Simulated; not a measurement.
# BiSb: the cost of one run

Program: an electronic-structure code. Level of theory: DFT PBE, scalar-relativistic, plane waves, PAW. These are calculated values, not measurements.

## Step 1: The system as given

Symmetry: P4/mmm, No. 123, tetragonal system. The conventional cell has a = 3.546 Å, b = 3.546 Å, c = 5.015 Å, α = 90.00°, β = 90.00°, γ = 90.00°. Sb (site symmetry 4/mmm) is surrounded by 8 Bi at 3.55 Å and 4 Sb at 3.55 Å. Bi (site symmetry 4/mmm) is surrounded by 8 Sb at 3.55 Å and 4 Bi at 3.55 Å.

Structure file:

```
CELL_PARAMETERS angstrom
3.54640 0.00000 0.00000
0.00000 3.54640 0.00000
0.00000 0.00000 5.01536
ATOMIC_POSITIONS crystal
Sb 0.00000 0.00000 0.00000
Bi 0.50000 0.50000 0.50000
```

Recipe of the guess: ordered superstructure of fcc (P4/mmm, No. 123). Lengths come from tabulated atomic sizes and are only a guess.

## Step 2: A first look at the guess

input.yaml

```yaml
crystal:
  lattice:
    - [3.54639548, 0.0, 0.0]
    - [0.0, 3.54639548, 0.0]
    - [0.0, 0.0, 5.01536058]
  atoms:
    - { symbol: Sb, position: [0.0, 0.0, 0.0] }
    - { symbol: Bi, position: [0.5, 0.5, 0.5] }
basis:
  ecutwfc: 420
kpoints:
  mp_grid: { grid: [6, 6, 4] }
hamiltonian:
  xc: pbe
scf:
  occupations: { method: gaussian, width: 0.1 }
  lower_state_search: "off"
output:
  forces: true
  stress: true
  eigenvalues: true
```

On the command line:

```bash
$ dft run input.yaml --threads 1 --pin off --max-ram 2048MiB --backend cpu --events-out ev --progress --plain --runs-dir out
```

What time and memory should one allow on 1 thread of Intel Xeon at 2.80GHz (Skylake/Cascade Lake), shared host?

About 1.6 s, with a peak of 0.4 GiB.
